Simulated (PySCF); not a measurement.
**One shape, several levels: C5H10O2 (2-methylbutanoic acid)**

Aim: a comparison of 4 runs (B2PLYP/6-31G*, BHLYP/6-31G*, M06-L/6-31G*, r2SCAN/6-31G*) of C5H10O2 (2-methylbutanoic acid). 

Program for the calculation: PySCF 2.14.0.

## 1. The structure to begin with

The species is C5H10O2 (17 atoms), meant as a singlet with charge 0. SMILES: `CCC(C)C(=O)O`. One bond was lengthened or shortened from a relaxed shape.

Bond lengths: C1–C2 1.524 Å, C2–C3 1.764 Å, C3–C4 1.530 Å, C3–C5 1.513 Å, C5–O6 1.202 Å, C5–O7 1.340 Å, C1–H8 1.088 Å, C1–H9 1.087 Å, C1–H10 1.088 Å, C2–H11 1.092 Å, C2–H12 1.091 Å, C3–H13 1.094 Å, C4–H14 1.087 Å, C4–H15 1.088 Å, C4–H16 1.087 Å, O7–H17 0.970 Å. Some angles: C1–C2–C3 112.0°, C2–C3–C4 111.2°, C2–C3–C5 110.3°, C4–C3–C5 109.1°, C3–C5–O6 125.4°, C3–C5–O7 112.6°, O6–C5–O7 122.1°, C1–C2–H11 109.4°, C1–C2–H12 109.9°, C3–C2–H11 108.5°.

## 2. The energy at B2PLYP/6-31G(d) (spherical functions) (run 1)

The input, calc.py:

```python
from pyscf import gto, dft, mp

mol = gto.M(
    atom='''
C        2.217034      -0.278462       0.348081
C        0.859814      -0.962642       0.239451
C       -0.330700       0.053880      -0.572950
C       -1.650530      -0.693220      -0.776620
C       -0.591440       1.305770       0.235360
O       -0.431590       2.431460      -0.154790
O       -1.046080       1.037730       1.467150
H        2.601574      -0.034022      -0.639709
H        2.932144      -0.930312       0.844381
H        2.140024       0.644418       0.918551
H        0.964974      -1.891222      -0.325459
H        0.489744      -1.212872       1.235151
H        0.063030       0.374310      -1.542350
H       -1.485050      -1.576260      -1.389000
H       -2.377250      -0.056630      -1.276350
H       -2.057550      -1.003250       0.182620
H       -1.211280       1.863320       1.948140
''',
    spin=0,
    max_memory=1860,
    verbose=3,
    basis='6-31g*',
    charge=0,
)

mf = dft.RKS(mol)
mf.xc = '0.53*HF + 0.47*B88, 0.73*LYP'
mf.conv_tol = 1e-10
mf.grids.level = 5
mf.kernel()
if not mf.converged:
    mf = mf.newton().run(mf.mo_coeff, mf.mo_occ)

pt = mp.MP2(mf, frozen=7).run()
e_final = mf.e_tot + 0.27 * pt.e_corr
print('PT2 part  %.8f' % (0.27 * pt.e_corr))
print('Final energy', e_final)
```

Launch:

```console
$ OMP_NUM_THREADS=1 python calc.py
```

Log:

```text
converged SCF energy = -346.286066902457
E(RMP2) = -347.504633080005  E_corr = -1.21856617754777
E(SCS-RMP2) = -347.47833552972  E_corr = -1.19226862726272
PT2 part  -0.32901287
Final energy -346.6150797703953
```

Run time: 84 s. Hardware: 1 thread of Intel Xeon at 2.70GHz, shared host; peak memory 0.68 GiB.

## 3. A single-point energy at BHLYP/6-31G(d) (spherical functions) (run 2)

The input, input.py:

```python
from pyscf import gto, dft

mol = gto.Mole()
mol.atom = '''
C      2.217034    -0.278462     0.348081
C      0.859814    -0.962642     0.239451
C     -0.330700     0.053880    -0.572950
C     -1.650530    -0.693220    -0.776620
C     -0.591440     1.305770     0.235360
O     -0.431590     2.431460    -0.154790
O     -1.046080     1.037730     1.467150
H      2.601574    -0.034022    -0.639709
H      2.932144    -0.930312     0.844381
H      2.140024     0.644418     0.918551
H      0.964974    -1.891222    -0.325459
H      0.489744    -1.212872     1.235151
H      0.063030     0.374310    -1.542350
H     -1.485050    -1.576260    -1.389000
H     -2.377250    -0.056630    -1.276350
H     -2.057550    -1.003250     0.182620
H     -1.211280     1.863320     1.948140
'''
mol.charge = 0
mol.basis = '6-31g*'
mol.max_memory = 1860
mol.verbose = 3
mol.build()

mf = dft.RKS(mol)
mf.xc = 'bhandhlyp'
mf.grids.level = 5
mf.conv_tol = 1e-10
mf.kernel()
if not mf.converged:
    mf = mf.newton().run(mf.mo_coeff, mf.mo_occ)

energy = mf.e_tot
print(f'total energy: {energy:.8f} hartree')
```

Launch:

```console
$ OMP_NUM_THREADS=1 python input.py
```

Log:

```text
converged SCF energy = -346.794975036051
total energy: -346.79497504 hartree
```

Wall time 64 s (1 thread of Intel Xeon at 2.70GHz, shared host); peak memory 0.68 GiB.

Run 3 isn't shown in full; the table further down has it.

## 4. The energy at r2SCAN/6-31G(d) (spherical functions) (run 4)

The input, input.py:

```python
from pyscf import gto, dft

molecule = gto.Mole()
molecule.atom = '''
C      4.189587    -0.526217     0.657778
C      1.624813    -1.819130     0.452497
C     -0.624932     0.101818    -1.082719
C     -3.119050    -1.309996    -1.467599
C     -1.117660     2.467548     0.444766
O     -0.815587     4.594793    -0.292511
O     -1.976805     1.961025     2.772512
H      4.916262    -0.064292    -1.208875
H      5.540949    -1.758035     1.595649
H      4.044059     1.217774     1.735810
H      1.823537    -3.573892    -0.615028
H      0.925482    -2.291996     2.334097
H      0.119109     0.707343    -2.914619
H     -2.806338    -2.978700    -2.624830
H     -4.492351    -0.107015    -2.411952
H     -3.888206    -1.895868     0.345102
H     -2.288987     3.521164     3.681451
'''
molecule.charge = 0
molecule.verbose = 3
molecule.unit = 'bohr'
molecule.basis = '6-31g*'
molecule.max_memory = 1860
molecule.build()

mf = dft.RKS(molecule)
mf.xc = 'r2scan'
mf.conv_tol = 1e-10
mf.grids.level = 5
mf.kernel()
if not mf.converged:
    mf = mf.newton().run(mf.mo_coeff, mf.mo_occ)

e_final = mf.e_tot
print(f'total energy: {e_final:.8f} hartree')
```

Launch:

```console
$ OMP_NUM_THREADS=1 python input.py
```

Log:

```text
converged SCF energy = -346.797136846855
total energy: -346.79713685 hartree
```

It took 1.9 min on 1 thread of Intel Xeon at 2.70GHz, shared host; peak memory 0.73 GiB.

## 5. All runs side by side

```
run                                level  frozen core orbitals  energy (Eh)  dipole moment (D)  HOMO energy (eV)  LUMO energy (eV)  wall time
  1  B2PLYP/6-31G* (spherical functions)                     7  -346.615080               1.96             -8.97              2.24       84 s
  2   BHLYP/6-31G* (spherical functions)                     –  -346.794975               1.95             -9.01              1.86       64 s
  3   M06-L/6-31G* (spherical functions)                     –  -346.952121               1.82             -6.14             -0.26    1.9 min
  4  r2SCAN/6-31G* (spherical functions)                     –  -346.797137               1.86             -6.11             -0.31    1.9 min
```

## 6. Outcome

| quantity | value |
| --- | --- |
| run 4: total energy | -346.79714 Eh |
| run 4: dipole moment | 1.86 D |
| run 4: HOMO energy | -6.11 eV |
| run 4: LUMO energy | -0.31 eV |
| run 4: HOMO–LUMO gap | 5.80 eV |

In words: The dipole moment (its size) runs from 1.82 D (M06-L/6-31G*) to 1.96 D (B2PLYP/6-31G*). A double hybrid's value is that of its SCF part. The HOMO–LUMO gap runs from 5.80 eV (r2SCAN/6-31G*) to 11.21 eV (B2PLYP/6-31G*). Totals of different functionals can't be ranked against each other. All runs together took 6.3 min, the longest 1.9 min.
